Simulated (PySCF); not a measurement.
# C5H11NO2: runs on many settings

Aim: see how C5H11NO2 (`COCC(=O)N(C)C`) answers to the choice of functional, basis, grid and SCF options, and what happens with inputs that are wrong on purpose.

Programs: PySCF 2.14.0, with density-fitted response routines of our own. Each step states its level of theory. These are calculated values for one molecule, in the gas phase or a continuum, unless marked as measured. Atoms are numbered from 0 throughout.

## (1) The starting structure

19 atoms, charge 0, multiplicity 1; geometry from: GFN2-xTB.

Bonds of the start (Å): C0–O1 1.41, O1–C2 1.41, C2–C3 1.54, C3–O4 1.22, C3–N5 1.35, N5–C6 1.45, N5–C7 1.44, C0–H8 1.10, C0–H9 1.09, C0–H10 1.10, C2–H11 1.09, C2–H12 1.10, C6–H13 1.09, C6–H14 1.09, C6–H15 1.09, C7–H16 1.09, C7–H17 1.10, C7–H18 1.09.

## (2) NMR shieldings: PBE0/pcSseg-1

What the job is given:

```
{"job": {"kind": "nmr", "xc": "PBE0", "basis": "pcSseg-1"}, "charge": 0, "multiplicity": 1}
C      2.391547    -0.763396    -0.507694
O      1.445726    -1.245266     0.417893
C      0.941151    -0.237959     1.267092
C      0.094293     0.829635     0.559692
O      0.408975     2.005048     0.625875
N     -0.992542     0.407383    -0.116886
C     -1.856866     1.384800    -0.739986
C     -1.464338    -0.954326    -0.182131
H      1.955813    -0.008777    -1.171256
H      2.713648    -1.622166    -1.093050
H      3.254102    -0.323521     0.005656
H      0.337772    -0.747133     2.023927
H      1.763606     0.293943     1.765453
H     -1.426365     2.371195    -0.580479
H     -1.938013     1.189711    -1.811408
H     -2.853551     1.345711    -0.294736
H     -1.795479    -1.165267    -1.201126
H     -2.315039    -1.097837     0.492578
H     -0.674245    -1.652529     0.075030
```

Method: GIAO PBE0/pcSseg-1 NMR shielding, non-relativistic, gas phase.

Started as:

```bash
$ OMP_NUM_THREADS=1 python probes_run.py task.json out
```

The driver reads the jobs from task.json and runs them one after another.

The log of the run:

```text
coarse grid: 15488 points
cycle   1  E = -401.5978181340  dE =  1.138e+00  |g| = 9.449e-01  |ddm| = 3.676e+00
cycle   2  E = -401.0459367965  dE =  5.519e-01  |g| = 1.925e+00  |ddm| = 2.504e+00
cycle   3  E = -401.7577242295  dE = -7.118e-01  |g| = 2.406e-01  |ddm| = 1.925e+00
cycle   4  E = -401.7675730215  dE = -9.849e-03  |g| = 1.177e-01  |ddm| = 2.807e-01
cycle   5  E = -401.7699773485  dE = -2.404e-03  |g| = 2.530e-02  |ddm| = 8.932e-02
cycle   6  E = -401.7701151350  dE = -1.378e-04  |g| = 5.774e-03  |ddm| = 2.296e-02
cycle   7  E = -401.7701215568  dE = -6.422e-06  |g| = 1.181e-03  |ddm| = 4.817e-03
final grid: 148544 points
cycle   8  E = -401.8380757327  dE = -2.278e-05  |g| = 1.538e-02  |ddm| = 2.888e-02
cycle   9  E = -401.8379732624  dE =  1.025e-04  |g| = 2.794e-02  |ddm| = 2.912e-02
cycle  10  E = -401.8381192612  dE = -1.460e-04  |g| = 3.740e-03  |ddm| = 2.100e-02
cycle  11  E = -401.8381219156  dE = -2.654e-06  |g| = 5.017e-04  |ddm| = 2.618e-03
cycle  12  E = -401.8381219562  dE = -4.060e-08  |g| = 1.673e-04  |ddm| = 5.000e-04
cycle  13  E = -401.8381219619  dE = -5.754e-09  |g| = 2.850e-05  |ddm| = 1.673e-04
cycle  14  E = -401.8381219621  dE = -1.608e-10  |g| = 9.885e-06  |ddm| = 3.484e-05
converged SCF energy = -401.8381219621

GIAO shielding tensors (ppm)
atom      isotropic    diamagn.    paramagn.     s11        s22        s33       span
  0 C      127.059     245.977    -118.919     95.220    103.810    182.147     86.927
  1 O      308.007     396.358     -88.351    269.575    314.648    339.799     70.224
  2 C      108.529     247.758    -139.230     81.638    102.410    141.538     59.900
  3 C       16.564     250.544    -233.979    -67.474     24.766     92.402    159.876
  4 O     -102.537     402.003    -504.541   -417.219   -197.131    306.737    723.956
  5 N      146.655     333.076    -186.420     34.674    176.596    228.697    194.023
  6 C      151.746     245.159     -93.413    126.216    143.621    185.401     59.186
  7 C      150.577     247.826     -97.249    131.060    135.307    185.365     54.305
  8 H       28.340      31.449      -3.109     24.212     27.715     33.093      8.881
  9 H       27.927      28.955      -1.028     24.130     25.415     34.236     10.106
 10 H       28.361      28.750      -0.390     24.905     25.678     34.498      9.593
 11 H       27.180      30.676      -3.497     25.055     26.378     30.106      5.051
 12 H       27.856      30.681      -2.825     23.531     28.032     32.007      8.476
 13 H       26.852      30.203      -3.351     21.591     27.407     31.558      9.966
 14 H       29.504      29.827      -0.323     24.767     27.685     36.061     11.295
 15 H       29.549      28.736       0.814     24.910     27.412     36.325     11.415
 16 H       29.099      31.156      -2.057     25.384     26.951     34.963      9.579
 17 H       29.029      30.332      -1.302     25.006     26.385     35.697     10.690
 18 H       27.153      31.621      -4.468     20.971     28.640     31.848     10.877
```

Wall time 31 s (1 thread of Arm Neoverse V2, shared host); peak memory 0.85 GiB.

Shifts follow as δ = σ(reference) − σ, with reference shieldings (ppm) from runs at the same level and on the same kind of geometry: 1H TMS 31.72, 13C TMS 186.9, 15N NH3 267.7, 17O H2O 336.1. The references are single molecules in the gas phase, so shifts against H2O, NH3, PH3, H3PO4 or CFCl3 are not on the usual liquid scales and can be off by tens of ppm. Atoms listed in one row are averaged.

```csv
atoms,environment,σ (ppm),δ (ppm),δ scaled to CDCl3
C3,amide carbonyl carbon,16.6,170.4,164.4
C2,"sp3 CH2 bonded to O, α to a carbonyl",108.5,78.4,74.6
C0,methyl carbon bonded to O,127.1,59.9,56.5
C7,methyl carbon bonded to N,150.6,36.3,33.6
C6,methyl carbon bonded to N,151.7,35.2,32.4
"H11, H12","hydrogen on an sp3 CH2 bonded to O, α to a carbonyl",27.52,4.20,4.06
"H8, H9, H10",hydrogen on a methyl carbon bonded to O,28.21,3.51,3.41
"H16, H17, H18",hydrogen on a methyl carbon bonded to N,28.43,3.29,3.21
"H13, H14, H15",hydrogen on a methyl carbon bonded to N,28.64,3.08,3.01
O4,amide-type carbonyl oxygen,-102.5,438.6,–
O1,ether oxygen,308.0,28.1,–
N5,amide-type nitrogen,146.7,121.1,–
```

The scaled column applies a straight-line fit of computed shieldings to shifts measured in CDCl3 (root-mean-square error 0.16 ppm for H, 1.9 ppm for C).

The run also stored atomic charges by several schemes (e):

```csv
atoms,Mulliken,IAO,Hirshfeld,ESP fit
C0,-0.03,-0.20,-0.04,-0.21
O1,-0.52,-0.39,-0.13,-0.27
C2,0.05,-0.11,0.00,-0.17
C3,0.41,0.39,0.16,0.45
O4,-0.45,-0.51,-0.29,-0.55
N5,-0.67,-0.17,-0.04,0.06
C6,-0.07,-0.32,-0.07,-0.39
C7,-0.07,-0.32,-0.07,-0.28
```

Mayer bond orders: C0–O1 0.92, O1–C2 0.93, C2–C3 0.95, C3–O4 1.87, C3–N5 1.13, N5–C6 0.94, N5–C7 0.94.

Orbitals, density, ELF and potential are computed afterwards from the orbital file.

Frontier orbitals at PBE0/pcSseg-1, with the share of their density that lies nearest to each atom:

```csv
orbital,energy (eV),lies on
HOMO,-6.90,O4 42 %; N5 21 %; O1 12 %
LUMO,0.49,C3 33 %; O4 21 %; N5 10 %
```

ELF in a plane through or near 7 of the atoms.

Ten even steps from '0' (0.00) to '9' (1.00):
```
0000000000000000000000000000
0000000000000000000000000000
0000000000000000000000000000
0000000000013444200000000000
0000000000046788500310000000
0000000000047748605972000000
0000021000015767218951000000
0000688400014533115667750000
0001798500136327564699993000
0000574211236577376699995000
0000000176751026562279981000
0000001485571026861002310000
0000001588870585445200000000
0000000257722999277510000000
0000000013203998455310000000
0000000000001772000000000000
0000000000000000000000000000
0000000000000000000000000000
0000000000000000000000000000
0000000000000000000000000000
```
The map spans 11.5 Å across and 9.4 Å up, centred on the molecule. Atoms in the plane (x, y in Å): O1 (-1.8, -0.7), C3 (0.1, 0.9), O4 (0.1, 2.1), N5 (1.1, 0.1), C7 (1.1, -1.4), H15 (3.1, 0.4), H18 (0.1, -1.8).

On the surface of density 0.002 e/bohr³ the electrostatic potential runs from -2.02 V near O4 to 0.91 V near H11.

## (3) Excited states and response: PBE0/def2-SVPD

The job, as its differences from that of step 2:

```diff
@@ -1,2 +1,2 @@
-{"job": {"kind": "nmr", "xc": "PBE0", "basis": "pcSseg-1"}, "charge": 0, "multiplicity": 1}
+{"job": {"kind": "uv", "xc": "PBE0", "basis": "def2-SVPD", "nstates": 6, "ntriplets": 2}, "charge": 0, "multiplicity": 1}
 C      2.391547    -0.763396    -0.507694
```

Level: TDDFT PBE0/def2-SVPD, vertical, gas phase, core orbitals frozen in the response.

The log of the run:

```text
coarse grid: 15488 points
cycle   1  E = -401.3819767140  dE =  1.063e+00  |g| = 9.028e-01  |ddm| = 6.569e+00
cycle   2  E = -400.8228279535  dE =  5.591e-01  |g| = 1.897e+00  |ddm| = 3.710e+00
cycle   3  E = -401.5376213277  dE = -7.148e-01  |g| = 2.176e-01  |ddm| = 2.827e+00
cycle   4  E = -401.5454084088  dE = -7.787e-03  |g| = 1.170e-01  |ddm| = 4.868e-01
cycle   5  E = -401.5479758187  dE = -2.567e-03  |g| = 2.260e-02  |ddm| = 1.649e-01
cycle   6  E = -401.5480904800  dE = -1.147e-04  |g| = 5.247e-03  |ddm| = 4.135e-02
cycle   7  E = -401.5480961750  dE = -5.695e-06  |g| = 1.032e-03  |ddm| = 1.017e-02
final grid: 148544 points
cycle   8  E = -401.6145044636  dE = -3.543e-05  |g| = 1.427e-02  |ddm| = 1.500e-01
cycle   9  E = -401.6144116894  dE =  9.277e-05  |g| = 2.598e-02  |ddm| = 4.876e-02
cycle  10  E = -401.6145440345  dE = -1.323e-04  |g| = 3.475e-03  |ddm| = 3.189e-02
cycle  11  E = -401.6145464482  dE = -2.414e-06  |g| = 4.951e-04  |ddm| = 4.620e-03
cycle  12  E = -401.6145464898  dE = -4.161e-08  |g| = 1.777e-04  |ddm| = 8.858e-04
cycle  13  E = -401.6145464965  dE = -6.664e-09  |g| = 2.897e-05  |ddm| = 3.599e-04
cycle  14  E = -401.6145464967  dE = -1.860e-10  |g| = 8.269e-06  |ddm| = 7.601e-05
converged SCF energy = -401.6145464967

Static polarisability (au): isotropic 77.841, principal 67.100 77.863 88.561

Singlet excitations
state   eV       nm        f      main configurations
  1   5.3443    232.0   0.00133   H->L 0.57, H-1->L 0.31
  2   6.4194    193.1   0.02025   H->L+1 0.59, H-1->L+1 0.20, H->L 0.10
  3   6.5809    188.4   0.03576   H-1->L+1 0.71, H->L 0.12, H->L+1 0.08
  4   6.5953    188.0   0.16776   H-1->L 0.55, H->L+1 0.24, H->L 0.16
  5   6.8654    180.6   0.00394   H-2->L 0.86
  6   7.3020    169.8   0.02970   H->L+2 0.87

Triplet excitations (Tamm-Dancoff, eV): 4.7891 4.8704
```

It took 51 s on 1 thread of Arm Neoverse V2, shared host; peak memory 1 GiB.

Frontier orbitals and where they lie:

```csv
orbital,eV,atoms
HOMO−3,-9.66,"O1 47 %, C0 15 %, C2 8 %"
HOMO−2,-8.18,"O1 46 %, O4 18 %, C0 9 %"
HOMO−1,-7.13,"O4 36 %, N5 27 %, C3 8 %"
HOMO,-7.03,"O4 39 %, N5 19 %, O1 13 %"
LUMO,0.24,"C3 25 %, O4 21 %, N5 11 %"
LUMO+1,0.52,"C7 17 %, C6 14 %, H17 9 %"
LUMO+2,1.21,"C0 20 %, H10 12 %, H9 10 %"
```

With each of the 6 states as a Gaussian band of 0.4 eV half-width at 1/e, the curve within the window shown has maxima at 188 nm (ε 9,100) L/(mol cm). Beyond the last state computed it falls off for lack of states. The curve at chosen wavelengths:

```json
{"nm": "163", "ε (L/mol/cm)": "705"}
{"nm": "167", "ε (L/mol/cm)": "1242"}
{"nm": "171", "ε (L/mol/cm)": "1826"}
{"nm": "175", "ε (L/mol/cm)": "2917"}
{"nm": "179", "ε (L/mol/cm)": "4985"}
{"nm": "183", "ε (L/mol/cm)": "7483"}
{"nm": "187", "ε (L/mol/cm)": "8987"}
{"nm": "190", "ε (L/mol/cm)": "8858"}
{"nm": "194", "ε (L/mol/cm)": "7197"}
{"nm": "198", "ε (L/mol/cm)": "4821"}
{"nm": "202", "ε (L/mol/cm)": "2726"}
{"nm": "206", "ε (L/mol/cm)": "1332"}
{"nm": "210", "ε (L/mol/cm)": "577"}
{"nm": "214", "ε (L/mol/cm)": "234"}
{"nm": "218", "ε (L/mol/cm)": "102"}
{"nm": "222", "ε (L/mol/cm)": "62"}
{"nm": "226", "ε (L/mol/cm)": "55"}
{"nm": "230", "ε (L/mol/cm)": "55"}
{"nm": "234", "ε (L/mol/cm)": "54"}
{"nm": "237", "ε (L/mol/cm)": "50"}
{"nm": "241", "ε (L/mol/cm)": "42"}
{"nm": "245", "ε (L/mol/cm)": "32"}
{"nm": "249", "ε (L/mol/cm)": "23"}
{"nm": "253", "ε (L/mol/cm)": "16"}
{"nm": "257", "ε (L/mol/cm)": "10"}
{"nm": "261", "ε (L/mol/cm)": "6"}
```

Leading natural transition orbitals of singlet state 4: the hole lies on N5 46 %; O4 24 %; H17 7 %; the particle on C3 28 %; O4 17 %; H11 10 %.

Leading natural transition orbitals of singlet state 1: the hole lies on O4 65 %; O1 9 %; C2 7 %; the particle on C3 39 %; O4 23 %; N5 11 %.

Further results of this job:

```csv
property,computed
dipole moment (D),2.83
polarisability (Å³),11.53
HOMO–LUMO gap (eV),7.27
−ε(HOMO) (eV),7.03
```

(Continued in part 2 of 2.)
